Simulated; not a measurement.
# InSiH₆N₂F: geometry optimisation

The task: find the minimum of InSiH₆N₂F nearest to the start.

The runs use an electronic-structure code; RKS wB97M-V/def2-SVP.

## 1. The system as given

SMILES `N[Si](N)(F)[InH2]`, 11 atoms, charge 0, spin multiplicity 1.

Atoms are counted from 1 here; the program's logs count them from 0.

Bond lengths: N1–Si2 1.740 Å, N1–H6 1.023 Å, N1–H7 1.023 Å, Si2–N3 1.727 Å, Si2–F4 1.658 Å, Si2–In5 2.596 Å, N3–H8 1.025 Å, N3–H9 1.022 Å, In5–H10 1.759 Å, In5–H11 1.762 Å. Angles: Si2–N1–H6 118.0°, Si2–N1–H7 118.3°, H6–N1–H7 110.2°, N1–Si2–N3 104.5°, N1–Si2–F4 102.9°, N1–Si2–In5 122.0°, N3–Si2–F4 116.3°, N3–Si2–In5 107.1°, F4–Si2–In5 104.7°, Si2–N3–H8 119.5°, Si2–N3–H9 120.9°, H8–N3–H9 111.7°, Si2–In5–H10 122.4°, Si2–In5–H11 122.2°, H10–In5–H11 115.3°.

As a file:

```mol
FH6InN2Si
  3D, bonds by distance, orders not assigned

 11 10  0  0  0  0  0  0  0  0999 V2000
   -0.9557    1.4832    0.7264 N   0  0
    0.2225    0.2410    0.4176 Si  0  0
   -0.3768   -1.1423    1.2611 N   0  0
    1.6242    0.9083    1.0012 F   0  0
    0.8097   -0.5287   -1.9909 In  0  0
   -0.6963    2.4522    0.5232 H   0  0
   -1.9261    1.3114    0.4507 H   0  0
   -0.7685   -1.0288    2.2016 H   0  0
    0.0565   -2.0601    1.1400 H   0  0
    0.5318    0.4869   -3.4002 H   0  0
    1.4788   -2.1232   -2.3306 H   0  0
  1  2  8  0
  1  6  8  0
  1  7  8  0
  2  3  8  0
  2  4  8  0
  2  5  8  0
  3  8  8  0
  3  9  8  0
  5 10  8  0
  5 11  8  0
M  END
```

## 2. Relaxation

input.yaml reads:

```yaml
crystal:
  periodic: [false, false, false]
  atoms:
    - { symbol: "N", position_ang: [-0.955727, 1.483188, 0.726358] }
    - { symbol: Si, position_ang: [0.222454, 0.241034, 0.417629] }
    - { symbol: "N", position_ang: [-0.376774, -1.142279, 1.261097] }
    - { symbol: F, position_ang: [1.624151, 0.908305, 1.001152] }
    - { symbol: In, position_ang: [0.809722, -0.528686, -1.990894] }
    - { symbol: H, position_ang: [-0.696335, 2.452178, 0.523241] }
    - { symbol: H, position_ang: [-1.926125, 1.311431, 0.450734] }
    - { symbol: H, position_ang: [-0.768528, -1.028816, 2.201613] }
    - { symbol: H, position_ang: [0.056549, -2.060122, 1.139969] }
    - { symbol: H, position_ang: [0.531808, 0.486934, -3.400249] }
    - { symbol: H, position_ang: [1.478805, -2.123176, -2.33065] }
basis:
  gaussian: { orbitals: def2-SVP }
hamiltonian:
  xc: { name: wB97M-V }
output:
  forces: true
relax:
  f_tol: 0.003
  max_steps: 120
```

The run is started by

```console
> dft run input.yaml --threads 1 --pin off --max-ram 2560MiB --backend cpu --events-out ev --progress --plain --runs-dir out
```

The program printed:

```text
Warning: RAYON_NUM_THREADS=1 ignored (pool sized by the plan → 1); use --threads N
The last accepted step is kept in <dir> (removed where the run ends without a failure and the disk answers)
Engine: dft, x86_64-unknown-linux-gnu
Functional definition: wB97M-V
  parameter omega = 0.3/bohr
  parameter cx = 0.15
  parameter cx01 = 1.007
  parameter cx10 = 0.259
  parameter css00 = 0.443
  parameter css04 = -1.437
  parameter css10 = -4.535
  parameter css20 = -3.390
  parameter css43 = 4.278
  parameter cos00 = 1.000
  parameter cos10 = 1.358
  parameter cos20 = 2.924
  parameter cos21 = -8.812
  parameter cos60 = -1.390
  parameter cos61 = 9.142
  parameter b = 6.0
  parameter c = 0.01
  gx(w, u) = 1 - cx + cx01*u + cx10*w
  gss(w, u) = css00 + css04*u^4 + css10*w + css20*w^2 + css43*w^4*u^3
  gos(w, u) = cos00 + cos10*w + (cos20 + cos21*u)*w^2 + (cos60 + cos61*u)*w^6
  exchange = spin_sum(e_x_unif_sr(omega)*gx(b97_w, b97_u_x)) + cx*exact_x_sr(omega) + exact_x_lr(omega)
  correlation = spin_sum(e_c_pw_mod_same_spin*gss(b97_w, b97_u_same))
      + integral(e_c_pw_mod_opposite_spin*gos(b97_w_opposite, b97_u_opposite)) + vv10(b, c)
1319 factors; integrals over basis functions are off by at most 4.8e-4 eV
403 factors; integrals over basis functions are off by at most 7.5e-7 eV
mean field evaluation 1: about -18830.2190 eV, gradient 6.1e1 eV
mean field evaluation 2: about -18830.9630 eV, gradient 6.0e1 eV
mean field evaluation 4: about -18837.6911 eV, gradient 9.2e-1 eV
mean field evaluation 8: about -18837.7035 eV, gradient 2.2e-2 eV
mean field evaluation 16: about -18837.7035 eV, gradient 3.4e-5 eV
mean field -18837.70348680 eV, -692.2728344858 hartree, gradient 3.4e-5 eV, S^2 0.000000; 0 other end points of the search recorded, 0 dependent functions left out
the calculation of the forces begins
reference -18837.70354964 eV, -692.2728367954 hartree; 32, 32 occupied and 84, 84 virtual orbitals, 1319 factors
relax step   1: F+E_penalty+E_count = -18837.70348680 eV  Δ(F+E_penalty+E_count) = +0.000e0 eV  max|allowed force component| = 4.219e-1 eV/Å  Δτ_max = 0.0000 Å  (28 SCF iters, accepted)
these checks for a lower state are left out or cut short: starts, cluster_reference, orbital_swaps, neighbouring_geometries, increment
1319 factors; integrals over basis functions are off by at most 4.7e-4 eV
403 factors; integrals over basis functions are off by at most 6.9e-7 eV
mean field -18837.71926768 eV, -692.2734144225 hartree, gradient 7.6e-5 eV, S^2 0.000000; 0 other end points of the search recorded, 0 dependent functions left out
the calculation of the forces begins
reference -18837.71933040 eV, -692.2734167273 hartree; 32, 32 occupied and 84, 84 virtual orbitals, 1319 factors
relax step   2: F+E_penalty+E_count = -18837.71926768 eV  Δ(F+E_penalty+E_count) = -1.578e-2 eV  max|allowed force component| = 4.188e-1 eV/Å  Δτ_max = 0.0975 Å  (30 SCF iters, accepted)
these checks for a lower state are left out or cut short: starts, cluster_reference, orbital_swaps, neighbouring_geometries, increment
1319 factors; integrals over basis functions are off by at most 4.7e-4 eV
403 factors; integrals over basis functions are off by at most 7.1e-7 eV
mean field -18837.73165920 eV, -692.2738698026 hartree, gradient 3.5e-5 eV, S^2 0.000000; 0 other end points of the search recorded, 0 dependent functions left out
the calculation of the forces begins
reference -18837.73172194 eV, -692.2738721083 hartree; 32, 32 occupied and 84, 84 virtual orbitals, 1319 factors
relax step   3: F+E_penalty+E_count = -18837.73165920 eV  Δ(F+E_penalty+E_count) = -1.239e-2 eV  max|allowed force component| = 2.091e-1 eV/Å  Δτ_max = 0.0473 Å  (30 SCF iters, accepted)
these checks for a lower state are left out or cut short: starts, cluster_reference, orbital_swaps, neighbouring_geometries, increment
1319 factors; integrals over basis functions are off by at most 4.7e-4 eV
403 factors; integrals over basis functions are off by at most 7.2e-7 eV
mean field evaluation 32: about -18837.7340 eV, gradient 1.4e-5 eV
mean field -18837.73403513 eV, -692.2739571164 hartree, gradient 3.7e-5 eV, S^2 0.000000; 0 other end points of the search recorded, 0 dependent functions left out
the calculation of the forces begins
reference -18837.73409792 eV, -692.2739594239 hartree; 32, 32 occupied and 84, 84 virtual orbitals, 1319 factors
relax step   4: F+E_penalty+E_count = -18837.73403513 eV  Δ(F+E_penalty+E_count) = -2.376e-3 eV  max|allowed force component| = 8.553e-2 eV/Å  Δτ_max = 0.0142 Å  (30 SCF iters, accepted)
these checks for a lower state are left out or cut short: starts, cluster_reference, orbital_swaps, neighbouring_geometries, increment
1319 factors; integrals over basis functions are off by at most 4.7e-4 eV
403 factors; integrals over basis functions are off by at most 7.2e-7 eV
mean field -18837.73390418 eV, -692.2739523041 hartree, gradient 5.4e-5 eV, S^2 0.000000; 0 other end points of the search recorded, 0 dependent functions left out
the calculation of the forces begins
reference -18837.73396703 eV, -692.2739546138 hartree; 32, 32 occupied and 84, 84 virtual orbitals, 1319 factors
relax step   5: F+E_penalty+E_count = -18837.73390418 eV  Δ(F+E_penalty+E_count) = +1.310e-4 eV  max|allowed force component| = 1.786e-1 eV/Å  Δτ_max = 0.0559 Å  (30 SCF iters, rejected (line search))
these checks for a lower state are left out or cut short: starts, cluster_reference, orbital_swaps, neighbouring_geometries, increment
1319 factors; integrals over basis functions are off by at most 4.7e-4 eV
403 factors; integrals over basis functions are off by at most 7.2e-7 eV
mean field -18837.73596705 eV, -692.2740281132 hartree, gradient 4.4e-5 eV, S^2 0.000000; 0 other end points of the search recorded, 0 dependent functions left out
the calculation of the forces begins
reference -18837.73602989 eV, -692.2740304224 hartree; 32, 32 occupied and 84, 84 virtual orbitals, 1319 factors
relax step   6: F+E_penalty+E_count = -18837.73596705 eV  Δ(F+E_penalty+E_count) = -1.932e-3 eV  max|allowed force component| = 3.024e-2 eV/Å  Δτ_max = 0.0270 Å  (29 SCF iters, accepted)
these checks for a lower state are left out or cut short: starts, cluster_reference, orbital_swaps, neighbouring_geometries, increment
1319 factors; integrals over basis functions are off by at most 4.6e-4 eV
403 factors; integrals over basis functions are off by at most 7.1e-7 eV
mean field -18837.73605461 eV, -692.2740313309 hartree, gradient 4.9e-5 eV, S^2 0.000000; 0 other end points of the search recorded, 0 dependent functions left out
the calculation of the forces begins
reference -18837.73611744 eV, -692.2740336398 hartree; 32, 32 occupied and 84, 84 virtual orbitals, 1319 factors
relax step   7: F+E_penalty+E_count = -18837.73605461 eV  Δ(F+E_penalty+E_count) = -8.756e-5 eV  max|allowed force component| = 5.636e-2 eV/Å  Δτ_max = 0.0508 Å  (29 SCF iters, accepted)
these checks for a lower state are left out or cut short: starts, cluster_reference, orbital_swaps, neighbouring_geometries, increment
1319 factors; integrals over basis functions are off by at most 4.7e-4 eV
403 factors; integrals over basis functions are off by at most 7.1e-7 eV
mean field -18837.73667100 eV, -692.2740539829 hartree, gradient 3.9e-5 eV, S^2 0.000000; 0 other end points of the search recorded, 0 dependent functions left out
the calculation of the forces begins
reference -18837.73673386 eV, -692.2740562928 hartree; 32, 32 occupied and 84, 84 virtual orbitals, 1319 factors
relax step   8: F+E_penalty+E_count = -18837.73667100 eV  Δ(F+E_penalty+E_count) = -6.164e-4 eV  max|allowed force component| = 1.786e-2 eV/Å  Δτ_max = 0.0260 Å  (30 SCF iters, accepted)
these checks for a lower state are left out or cut short: starts, cluster_reference, orbital_swaps, neighbouring_geometries, increment
1319 factors; integrals over basis functions are off by at most 4.7e-4 eV
403 factors; integrals over basis functions are off by at most 7.2e-7 eV
mean field -18837.73660786 eV, -692.2740516624 hartree, gradient 1.5e-5 eV, S^2 0.000000; 0 other end points of the search recorded, 0 dependent functions left out
the calculation of the forces begins
reference -18837.73667075 eV, -692.2740539734 hartree; 32, 32 occupied and 84, 84 virtual orbitals, 1319 factors
relax step   9: F+E_penalty+E_count = -18837.73660786 eV  Δ(F+E_penalty+E_count) = +6.314e-5 eV  max|allowed force component| = 2.626e-2 eV/Å  Δτ_max = 0.0321 Å  (28 SCF iters, rejected (line search))
these checks for a lower state are left out or cut short: starts, cluster_reference, orbital_swaps, neighbouring_geometries, increment
1319 factors; integrals over basis functions are off by at most 4.7e-4 eV
403 factors; integrals over basis functions are off by at most 7.1e-7 eV
mean field evaluation 64: about -18837.7368 eV, gradient 2.2e-5 eV
mean field -18837.73683429 eV, -692.2740599837 hartree, gradient 2.2e-5 eV, S^2 0.000000; 0 other end points of the search recorded, 0 dependent functions left out
the calculation of the forces begins
reference -18837.73689714 eV, -692.2740622933 hartree; 32, 32 occupied and 84, 84 virtual orbitals, 1319 factors
relax step  10: F+E_penalty+E_count = -18837.73683429 eV  Δ(F+E_penalty+E_count) = -1.633e-4 eV  max|allowed force component| = 6.587e-3 eV/Å  Δτ_max = 0.0154 Å  (28 SCF iters, accepted)
these checks for a lower state are left out or cut short: starts, cluster_reference, orbital_swaps, neighbouring_geometries, increment
1319 factors; integrals over basis functions are off by at most 4.7e-4 eV
403 factors; integrals over basis functions are off by at most 7.1e-7 eV
mean field -18837.73699345 eV, -692.2740658325 hartree, gradient 4.4e-5 eV, S^2 0.000000; 0 other end points of the search recorded, 0 dependent functions left out
the calculation of the forces begins
reference -18837.73705632 eV, -692.2740681429 hartree; 32, 32 occupied and 84, 84 virtual orbitals, 1319 factors
relax step  11: F+E_penalty+E_count = -18837.73699345 eV  Δ(F+E_penalty+E_count) = -1.592e-4 eV  max|allowed force component| = 2.615e-2 eV/Å  Δτ_max = 0.0659 Å  (28 SCF iters, accepted)
these checks for a lower state are left out or cut short: starts, cluster_reference, orbital_swaps, neighbouring_geometries, increment
1319 factors; integrals over basis functions are off by at most 4.7e-4 eV
403 factors; integrals over basis functions are off by at most 6.9e-7 eV
mean field -18837.73700353 eV, -692.2740662029 hartree, gradient 1.2e-5 eV, S^2 0.000000; 0 other end points of the search recorded, 0 dependent functions left out
the calculation of the forces begins
reference -18837.73706641 eV, -692.2740685137 hartree; 32, 32 occupied and 84, 84 virtual orbitals, 1319 factors
relax step  12: F+E_penalty+E_count = -18837.73700353 eV  Δ(F+E_penalty+E_count) = -1.008e-5 eV  max|allowed force component| = 2.279e-2 eV/Å  Δτ_max = 0.0276 Å  (28 SCF iters, accepted)
these checks for a lower state are left out or cut short: starts, cluster_reference, orbital_swaps, neighbouring_geometries, increment
1319 factors; integrals over basis functions are off by at most 4.7e-4 eV
403 factors; integrals over basis functions are off by at most 7.0e-7 eV
mean field -18837.73712040 eV, -692.2740704978 hartree, gradient 1.1e-5 eV, S^2 0.000000; 0 other end points of the search recorded, 0 dependent functions left out
the calculation of the forces begins
reference -18837.73718328 eV, -692.2740728085 hartree; 32, 32 occupied and 84, 84 virtual orbitals, 1319 factors
relax step  13: F+E_penalty+E_count = -18837.73712040 eV  Δ(F+E_penalty+E_count) = -1.169e-4 eV  max|allowed force component| = 1.209e-2 eV/Å  Δτ_max = 0.0130 Å  (28 SCF iters, accepted)
these checks for a lower state are left out or cut short: starts, cluster_reference, orbital_swaps, neighbouring_geometries, increment
1319 factors; integrals over basis functions are off by at most 4.7e-4 eV
403 factors; integrals over basis functions are off by at most 7.0e-7 eV
mean field -18837.73716750 eV, -692.2740722288 hartree, gradient 1.1e-5 eV, S^2 0.000000; 0 other end points of the search recorded, 0 dependent functions left out
the calculation of the forces begins
reference -18837.73723037 eV, -692.2740745393 hartree; 32, 32 occupied and 84, 84 virtual orbitals, 1319 factors
relax step  14: F+E_penalty+E_count = -18837.73716750 eV  Δ(F+E_penalty+E_count) = -4.710e-5 eV  max|allowed force component| = 4.484e-3 eV/Å  Δτ_max = 0.0113 Å  (27 SCF iters, accepted)
these checks for a lower state are left out or cut short: starts, cluster_reference, orbital_swaps, neighbouring_geometries, increment
1319 factors; integrals over basis functions are off by at most 4.7e-4 eV
403 factors; integrals over basis functions are off by at most 7.0e-7 eV
mean field -18837.73716249 eV, -692.2740720448 hartree, gradient 1.5e-5 eV, S^2 0.000000; 0 other end points of the search recorded, 0 dependent functions left out
the calculation of the forces begins
reference -18837.73722537 eV, -692.2740743553 hartree; 32, 32 occupied and 84, 84 virtual orbitals, 1319 factors
relax step  15: F+E_penalty+E_count = -18837.73716249 eV  Δ(F+E_penalty+E_count) = +5.007e-6 eV  max|allowed force component| = 1.348e-2 eV/Å  Δτ_max = 0.0043 Å  (27 SCF iters, rejected (line search))
these checks for a lower state are left out or cut short: starts, cluster_reference, orbital_swaps, neighbouring_geometries, increment
1319 factors; integrals over basis functions are off by at most 4.7e-4 eV
403 factors; integrals over basis functions are off by at most 7.0e-7 eV
mean field evaluation 96: about -18837.7371 eV, gradient 9.0e-2 eV
mean field -18837.73717624 eV, -692.2740725499 hartree, gradient 5.9e-5 eV, S^2 0.000000; 0 other end points of the search recorded, 0 dependent functions left out
the calculation of the forces begins
reference -18837.73723911 eV, -692.2740748604 hartree; 32, 32 occupied and 84, 84 virtual orbitals, 1319 factors
relax step  16: F+E_penalty+E_count = -18837.73717624 eV  Δ(F+E_penalty+E_count) = -8.739e-6 eV  max|allowed force component| = 5.223e-3 eV/Å  Δτ_max = 0.0021 Å  (23 SCF iters, accepted)
these checks for a lower state are left out or cut short: starts, cluster_reference, orbital_swaps, neighbouring_geometries, increment
1319 factors; integrals over basis functions are off by at most 4.7e-4 eV
403 factors; integrals over basis functions are off by at most 7.0e-7 eV
mean field -18837.73718070 eV, -692.2740727140 hartree, gradient 2.2e-5 eV, S^2 0.000000; 0 other end points of the search recorded, 0 dependent functions left out
the calculation of the forces begins
reference -18837.73724358 eV, -692.2740750246 hartree; 32, 32 occupied and 84, 84 virtual orbitals, 1319 factors
relax step  17: F+E_penalty+E_count = -18837.73718070 eV  Δ(F+E_penalty+E_count) = -4.464e-6 eV  max|allowed force component| = 5.569e-3 eV/Å  Δτ_max = 0.0056 Å  (27 SCF iters, accepted)
these checks for a lower state are left out or cut short: starts, cluster_reference, orbital_swaps, neighbouring_geometries, increment
1319 factors; integrals over basis functions are off by at most 4.7e-4 eV
403 factors; integrals over basis functions are off by at most 6.9e-7 eV
mean field -18837.73718366 eV, -692.2740728225 hartree, gradient 1.2e-5 eV, S^2 0.000000; 0 other end points of the search recorded, 0 dependent functions left out
the calculation of the forces begins
reference -18837.73724653 eV, -692.2740751331 hartree; 32, 32 occupied and 84, 84 virtual orbitals, 1319 factors
relax step  18: F+E_penalty+E_count = -18837.73718366 eV  Δ(F+E_penalty+E_count) = -2.953e-6 eV  max|allowed force component| = 2.947e-3 eV/Å  Δτ_max = 0.0071 Å  (27 SCF iters, accepted)
these checks for a lower state are left out or cut short: starts, cluster_reference, orbital_swaps, neighbouring_geometries, increment
1319 factors; integrals over basis functions are off by at most 4.7e-4 eV
403 factors; integrals over basis functions are off by at most 6.9e-7 eV
mean field -18837.73718581 eV, -692.2740729017 hartree, gradient 7.2e-5 eV, S^2 0.000000; 0 other end points of the search recorded, 0 dependent functions left out
the calculation of the forces begins
reference -18837.73724869 eV, -692.2740752124 hartree; 32, 32 occupied and 84, 84 virtual orbitals, 1319 factors
relax step  19: F+E_penalty+E_count = -18837.73718581 eV  Δ(F+E_penalty+E_count) = -2.156e-6 eV  max|allowed force component| = 2.707e-3 eV/Å  Δτ_max = 0.0039 Å  (23 SCF iters, accepted)
1319 factors; integrals over basis functions are off by at most 4.7e-4 eV
403 factors; integrals over basis functions are off by at most 6.9e-7 eV
mean field evaluation 128: about -18837.7372 eV, gradient 1.1e-3 eV
mean field -18837.73718581 eV, -692.2740729017 hartree, gradient 7.2e-5 eV, S^2 0.000000; 1 other end points of the search recorded, 0 dependent functions left out
the calculation of the forces begins
reference -18837.73724869 eV, -692.2740752124 hartree; 32, 32 occupied and 84, 84 virtual orbitals, 1319 factors
Total energy: -18837.73724869 eV, -692.2740752124 hartree
Atom 0 at    -0.967978     1.460585     0.661297 Å, force    -0.000403     0.000882     0.000673 eV/Å
Atom 1 at     0.207649     0.231276     0.394489 Å, force    -0.000862     0.000871     0.000279 eV/Å
Atom 2 at    -0.341470    -1.127454     1.282666 Å, force    -0.000180     0.000344     0.000437 eV/Å
Atom 3 at     1.598077     0.915839     0.943575 Å, force    -0.000149    -0.000144    -0.001292 eV/Å
Atom 4 at     0.809721    -0.522249    -1.979913 Å, force     0.002707     0.000292    -0.000840 eV/Å
Atom 5 at    -0.751683     2.431909     0.466274 Å, force     0.000031    -0.001915     0.000272 eV/Å
Atom 6 at    -1.955563     1.265386     0.541861 Å, force     0.000487     0.000105    -0.000335 eV/Å
Atom 7 at    -0.693662    -1.013891     2.229307 Å, force     0.000364    -0.000475    -0.000714 eV/Å
Atom 8 at     0.051771    -2.050124     1.133588 Å, force    -0.000446     0.000454     0.000158 eV/Å
Atom 9 at     0.732586     0.554577    -3.336162 Å, force    -0.000665    -0.000639     0.001245 eV/Å
Atom 10 at     1.310552    -2.145863    -2.336983 Å, force    -0.000884     0.000224     0.000119 eV/Å
Dipole moment:    -0.431322    -0.081958     0.142289 e Å
```

Run time: 4.4 min. Hardware: 1 thread of Intel Xeon Platinum 8488C (Sapphire Rapids), shared host; peak memory 0.47 GiB.

Energy and force along the way:

```tsv
step	energy from step 1 (eV)	largest force component (eV/Å)
1	0.0000	0.4219
2	-0.0158	0.4188
3	-0.0282	0.2091
4	-0.0305	0.0855
5	-0.0304	0.1786
6	-0.0325	0.0302
7	-0.0326	0.0564
8	-0.0332	0.0179
9	-0.0331	0.0263
10	-0.0333	0.0066
11	-0.0335	0.0262
12	-0.0335	0.0228
13	-0.0336	0.0121
14	-0.0337	0.0045
15	-0.0337	0.0135
16	-0.0337	0.0052
17	-0.0337	0.0056
18	-0.0337	0.0029
19	-0.0337	0.0027
```

Bond lengths before and after, largest changes first:

```tsv
bond	before (Å)	after (Å)	change (Å)
Si2–In5	2.596	2.563	-0.033
In5–H11	1.762	1.736	-0.026
In5–H10	1.759	1.733	-0.026
N1–Si2	1.740	1.722	-0.018
Si2–F4	1.658	1.644	-0.014
Si2–N3	1.727	1.714	-0.014
N1–H7	1.023	1.014	-0.010
N1–H6	1.023	1.014	-0.009
```

## 3. Outcome

| quantity | value |
| --- | --- |
| energy gained | 0.0337 eV |
| root mean square move | 0.102 Å |
| dipole moment | 2.22 D |

What this shows: Bond lengths: N1–Si2 1.722 Å, N1–H6 1.014 Å, N1–H7 1.014 Å, Si2–N3 1.714 Å, Si2–F4 1.644 Å, Si2–In5 2.563 Å, N3–H8 1.016 Å, N3–H9 1.014 Å, In5–H10 1.733 Å, In5–H11 1.736 Å. Angles: Si2–N1–H6 120.6°, Si2–N1–H7 120.6°, H6–N1–H7 111.7°, N1–Si2–N3 105.5°, N1–Si2–F4 103.2°, N1–Si2–In5 120.9°, N3–Si2–F4 115.3°, N3–Si2–In5 108.8°, F4–Si2–In5 103.5°, Si2–N3–H8 120.3°, Si2–N3–H9 121.4°, H8–N3–H9 111.9°, Si2–In5–H10 122.1°, Si2–In5–H11 122.2°, H10–In5–H11 115.6°. No frequencies were computed here.
